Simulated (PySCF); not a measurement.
# C₈H₅S−: runs on many settings

Aim: see how C₈H₅S− (`C#Cc1ccc([S-])cc1`) answers to the choice of functional, basis, grid and SCF options.

Programs: PySCF 2.14.0, with density-fitted response routines of our own. Each step states its level of theory. These are calculated values for one molecule, in the gas phase or a continuum, unless marked as measured. Atoms are numbered from 0 throughout.

### Step 1. The molecule as given

14 atoms, charge -1, multiplicity 1; geometry from: GFN2-xTB.

Bonds of the start (Å): C0–C1 1.20, C1–C2 1.41, C2–C3 1.40, C3–C4 1.37, C4–C5 1.41, C5–S6 1.70, C5–C7 1.41, C7–C8 1.37, C8–C2 1.40, C0–H9 1.05, C3–H10 1.09, C4–H11 1.08, C7–H12 1.08, C8–H13 1.09.

### Step 2. Indirect couplings: B97-2/pcSseg-1

What the job is given:

```
{"job": {"kind": "j", "xc": "B97-2", "basis": "pcSseg-1", "scf": {"conv": 1e-06}}, "charge": -1, "multiplicity": 1}
C      3.324483    -0.610317     0.268229
C      2.143510    -0.392873     0.169784
C      0.764588    -0.139796     0.057715
C      0.293997     1.101014    -0.398209
C     -1.049693     1.345556    -0.505107
C     -2.006342     0.367358    -0.163547
S     -3.672331     0.671308    -0.301313
C     -1.520126    -0.874175     0.295718
C     -0.176965    -1.121422     0.402353
H      4.353465    -0.799408     0.354883
H      1.012315     1.869158    -0.666773
H     -1.403743     2.305886    -0.858040
H     -2.238819    -1.637614     0.565569
H      0.174984    -2.085147     0.756572
```

Method: B97-2/pcSseg-1 indirect spin-spin coupling, non-relativistic, gas phase.

Started as:

```bash
$ OMP_NUM_THREADS=1 python probes_run.py task.json out
```

One launch serves the whole session: the jobs run in the order shown.

The program printed:

```text
final grid: 128272 points
cycle   1  E = -705.8042192300  dE =  1.554e+00  |g| = 5.220e-01  |ddm| = 4.121e+00
cycle   2  E = -705.7671930249  dE =  3.703e-02  |g| = 6.157e-01  |ddm| = 2.280e+00
cycle   3  E = -705.8839722352  dE = -1.168e-01  |g| = 2.255e-01  |ddm| = 1.487e+00
cycle   4  E = -705.9007432459  dE = -1.677e-02  |g| = 5.787e-02  |ddm| = 3.833e-01
cycle   5  E = -705.9011307626  dE = -3.875e-04  |g| = 4.497e-02  |ddm| = 8.713e-02
cycle   6  E = -705.9016477285  dE = -5.170e-04  |g| = 7.534e-03  |ddm| = 4.392e-02
cycle   7  E = -705.9016593746  dE = -1.165e-05  |g| = 3.256e-03  |ddm| = 9.048e-03
cycle   8  E = -705.9016619879  dE = -2.613e-06  |g| = 8.852e-04  |ddm| = 4.894e-03
cycle   9  E = -705.9016621904  dE = -2.025e-07  |g| = 2.107e-04  |ddm| = 1.474e-03
converged SCF energy = -705.9016621904

Indirect spin-spin couplings (Hz)
  i      j    bonds     total        FC       PSO       DSO        SD
  0 C    9 H    1    212.365   212.514    -0.643     0.494         -
  0 C   10 H    4     -0.615    -0.407    -0.113    -0.095         -
  0 C   11 H    5      0.500     0.480     0.254    -0.234         -
  0 C   12 H    5      0.500     0.480     0.254    -0.234         -
  0 C   13 H    4     -0.617    -0.408    -0.115    -0.094         -
  1 C    9 H    2     33.027    28.992     5.205    -1.170         -
  1 C   10 H    3      3.992     3.892    -0.061     0.160         -
  1 C   11 H    4      0.639     0.618     0.282    -0.262         -
  1 C   12 H    4      0.635     0.614     0.282    -0.262         -
  1 C   13 H    3      4.002     3.902    -0.061     0.162         -
  2 C    9 H    3      3.752     3.807     0.382    -0.437         -
  2 C   10 H    2     -0.850     0.092    -0.765    -0.177         -
  2 C   11 H    3      6.419     6.609     0.225    -0.414         -
  2 C   12 H    3      6.413     6.603     0.225    -0.414         -
  2 C   13 H    2     -0.851     0.092    -0.766    -0.177         -
  3 C    9 H    4     -2.011    -1.760     0.000    -0.251         -
  3 C   10 H    1    141.007   139.522     0.500     0.985         -
  3 C   11 H    2     -0.424     0.814    -0.947    -0.291         -
  3 C   12 H    4     -1.168    -1.109     0.348    -0.407         -
  3 C   13 H    3      4.664     4.862     0.273    -0.471         -
  4 C    9 H    5      0.220     0.268     0.174    -0.223         -
  4 C   10 H    2     -1.928    -0.602    -1.035    -0.290         -
  4 C   11 H    1    147.944   146.381     0.533     1.031         -
  4 C   12 H    3      3.936     3.958     0.434    -0.456         -
  4 C   13 H    4     -1.408    -1.298     0.294    -0.404         -
  5 C    9 H    6     -0.436    -0.406     0.149    -0.179         -
  5 C   10 H    3      6.057     6.126     0.322    -0.390         -
  5 C   11 H    2     -1.785    -0.787    -0.909    -0.089         -
  5 C   12 H    2     -1.777    -0.780    -0.907    -0.090         -
  5 C   13 H    3      6.061     6.130     0.322    -0.390         -
  6 S    9 H    7     -0.445    -0.295    -0.105    -0.045         -
  6 S   10 H    4      0.169     0.038     0.213    -0.083         -
  6 S   11 H    3      0.103     0.619    -0.525     0.010         -
  6 S   12 H    3      0.100     0.615    -0.525     0.010         -
  6 S   13 H    4      0.169     0.039     0.213    -0.083         -
  7 C    9 H    5      0.219     0.267     0.174    -0.222         -
  7 C   10 H    4     -1.408    -1.298     0.294    -0.404         -
  7 C   11 H    3      3.937     3.959     0.434    -0.456         -
  7 C   12 H    1    147.951   146.387     0.533     1.031         -
  7 C   13 H    2     -1.925    -0.601    -1.034    -0.290         -
  8 C    9 H    4     -2.017    -1.765    -0.001    -0.251         -
  8 C   10 H    3      4.664     4.862     0.273    -0.471         -
  8 C   11 H    4     -1.167    -1.109     0.349    -0.407         -
  8 C   12 H    2     -0.427     0.811    -0.948    -0.291         -
  8 C   13 H    1    140.999   139.514     0.499     0.986         -
  9 H   11 H    6     -0.235    -0.104     0.677    -0.808         -
  9 H   12 H    6     -0.236    -0.105     0.676    -0.807         -
 10 H   11 H    3      5.917     6.056     0.084    -0.223         -
 10 H   13 H    4      1.018     1.310     1.587    -1.880         -
 11 H   12 H    4      0.740     1.071     1.587    -1.919         -
 12 H   13 H    3      5.917     6.056     0.083    -0.222         -
```

It took 39 s on 1 thread of Arm Neoverse N1, shared host; peak memory 0.82 GiB.

The basis is not made for couplings: without tight functions at the nuclei these values are rough.

A choice of the couplings up to four bonds, sorted by the number of bonds, with means over like pairs; isotopes 13C, 1H, 33S:

```tsv
pair	bonds	J (Hz)	Fermi contact (Hz)	dihedral (°)
C0–H9	1	212.4	212.5	–
C4–H11	1	147.9	146.4	–
C3–H10	1	141.0	139.5	–
C1–H9	2	33.0	29.0	–
C4–H10	2	-1.9	-0.6	–
C5–H11	2	-1.8	-0.8	–
C2–H11	3	6.4	6.6	-180
C5–H10	3	6.1	6.1	-180
H10–H11	3	5.9	6.1	0
C3–H13	3	4.7	4.9	-180
C1–H10	3	4.0	3.9	0
C4–H12	3	3.9	4.0	180
C2–H9	3	3.8	3.8	–
C3–H9	4	-2.0	-1.8	–
C4–H13	4	-1.4	-1.3	–
C3–H12	4	-1.2	-1.1	–
H10–H13	4	1.0	1.3	–
```

The spin-dipole term was not solved, so all couplings lack that part.

The response was solved for the nuclei of H alone, so couplings that need other nuclei can be missing.

Quadrupole couplings from the field gradients of the same density:

```tsv
atom	isotope	eQq/h (MHz)	η
S6	33S	-35.1	0.77
```

### Step 3. NMR shieldings: HF/def2-SVP in chloroform

Same as in step 2 but for these lines:

```diff
@@ -1,2 +1,2 @@
-{"job": {"kind": "j", "xc": "B97-2", "basis": "pcSseg-1", "scf": {"conv": 1e-06}}, "charge": -1, "multiplicity": 1}
+{"job": {"kind": "nmr", "xc": "HF", "basis": "def2-SVP", "solvent": "chloroform", "pop": true}, "charge": -1, "multiplicity": 1}
 C      3.324483    -0.610317     0.268229
```

Method: GIAO HF/def2-SVP NMR shielding, non-relativistic, IEF-PCM chloroform.

The program printed:

```text
final grid: 128272 points
cycle   1  E = -702.9375680730  dE =  2.504e+00  |g| = 5.738e-01  |ddm| = 4.541e+00
cycle   2  E = -703.0485390795  dE = -1.110e-01  |g| = 2.150e-01  |ddm| = 1.324e+00
cycle   3  E = -703.0618741723  dE = -1.334e-02  |g| = 8.246e-02  |ddm| = 4.885e-01
cycle   4  E = -703.0642327294  dE = -2.359e-03  |g| = 2.162e-02  |ddm| = 1.722e-01
cycle   5  E = -703.0644131239  dE = -1.804e-04  |g| = 7.771e-03  |ddm| = 4.170e-02
cycle   6  E = -703.0644628603  dE = -4.974e-05  |g| = 4.231e-03  |ddm| = 2.254e-02
cycle   7  E = -703.0644837159  dE = -2.086e-05  |g| = 1.884e-03  |ddm| = 1.501e-02
cycle   8  E = -703.0644895716  dE = -5.856e-06  |g| = 9.565e-04  |ddm| = 7.654e-03
cycle   9  E = -703.0644908308  dE = -1.259e-06  |g| = 4.048e-04  |ddm| = 3.553e-03
cycle  10  E = -703.0644910963  dE = -2.656e-07  |g| = 1.366e-04  |ddm| = 2.029e-03
cycle  11  E = -703.0644911262  dE = -2.991e-08  |g| = 4.874e-05  |ddm| = 6.998e-04
cycle  12  E = -703.0644911298  dE = -3.570e-09  |g| = 1.834e-05  |ddm| = 2.443e-04
cycle  13  E = -703.0644911302  dE = -3.913e-10  |g| = 8.638e-06  |ddm| = 6.477e-05
converged SCF energy = -703.0644911302

GIAO shielding tensors (ppm)
atom      isotropic    diamagn.    paramagn.     s11        s22        s33       span
  0 C      124.410     264.360    -139.950     66.430     93.011    213.788    147.358
  1 C      120.584     255.597    -135.013     19.841     25.897    316.015    296.174
  2 C      101.175     260.671    -159.497      9.194     97.640    196.690    187.496
  3 C       63.308     248.609    -185.301    -51.440     57.054    184.310    235.750
  4 C       72.374     247.540    -175.166    -26.014     75.668    167.469    193.483
  5 C       18.858     259.753    -240.895    -73.743    -62.022    192.339    266.083
  6 S      646.959    1057.265    -410.307    506.755    655.356    778.764    272.009
  7 C       72.398     247.547    -175.149    -25.995     75.645    167.545    193.541
  8 C       63.218     248.619    -185.401    -51.614     57.063    184.206    235.820
  9 H       29.336      33.889      -4.553     24.743     25.622     37.643     12.899
 10 H       24.927      31.606      -6.678     21.238     24.409     29.136      7.898
 11 H       25.230      31.483      -6.253     20.706     24.906     30.078      9.372
 12 H       25.230      31.483      -6.253     20.709     24.909     30.070      9.361
 13 H       24.926      31.619      -6.693     21.234     24.398     29.145      7.911
```

Wall time 17 s (1 thread of Arm Neoverse N1, shared host); peak memory 0.79 GiB.

No reference compound was run at this level, so shieldings alone are listed. Atoms listed in one row are averaged.

```tsv
atoms	environment	σ (ppm)
C5	aromatic carbon bearing sulfur	18.9
C3, C8	aromatic CH	63.3
C4, C7	aromatic CH	72.4
C2	substituted aromatic carbon	101.2
C1	alkyne carbon	120.6
C0	terminal alkyne carbon	124.4
H10, H13	hydrogen on an aromatic CH	24.93
H11, H12	hydrogen on an aromatic CH	25.23
H9	hydrogen on a terminal alkyne carbon	29.34
S6	sulfur bonded to C	647
```

Charges from the same density, by scheme (e):

```tsv
atoms	Mulliken	IAO	Hirshfeld	ESP fit
C0	-0.42	-0.30	-0.18	-0.47
C1	0.25	-0.02	-0.07	-0.10
C2	-0.21	-0.11	-0.06	0.21
C3, C8	0.03	-0.11	-0.05	-0.31
C4, C7	-0.09	-0.20	-0.10	-0.06
C5	0.01	-0.03	-0.03	0.04
S6	-0.68	-0.65	-0.62	-0.79
```

Mayer bond orders: C0–C1 2.72, C1–C2 0.99, C2–C3 1.34, C3–C4 1.47, C4–C5 1.32, C5–S6 1.02, C5–C7 1.32, C7–C8 1.47, C8–C2 1.34.

Ring of atoms C2, C3, C4, C5, C7, C8: NICS(0) -8.2, NICS(1) -10.3, NICS(1)zz -24.2 ppm (means of both faces).

(Continued in part 2 of 2.)
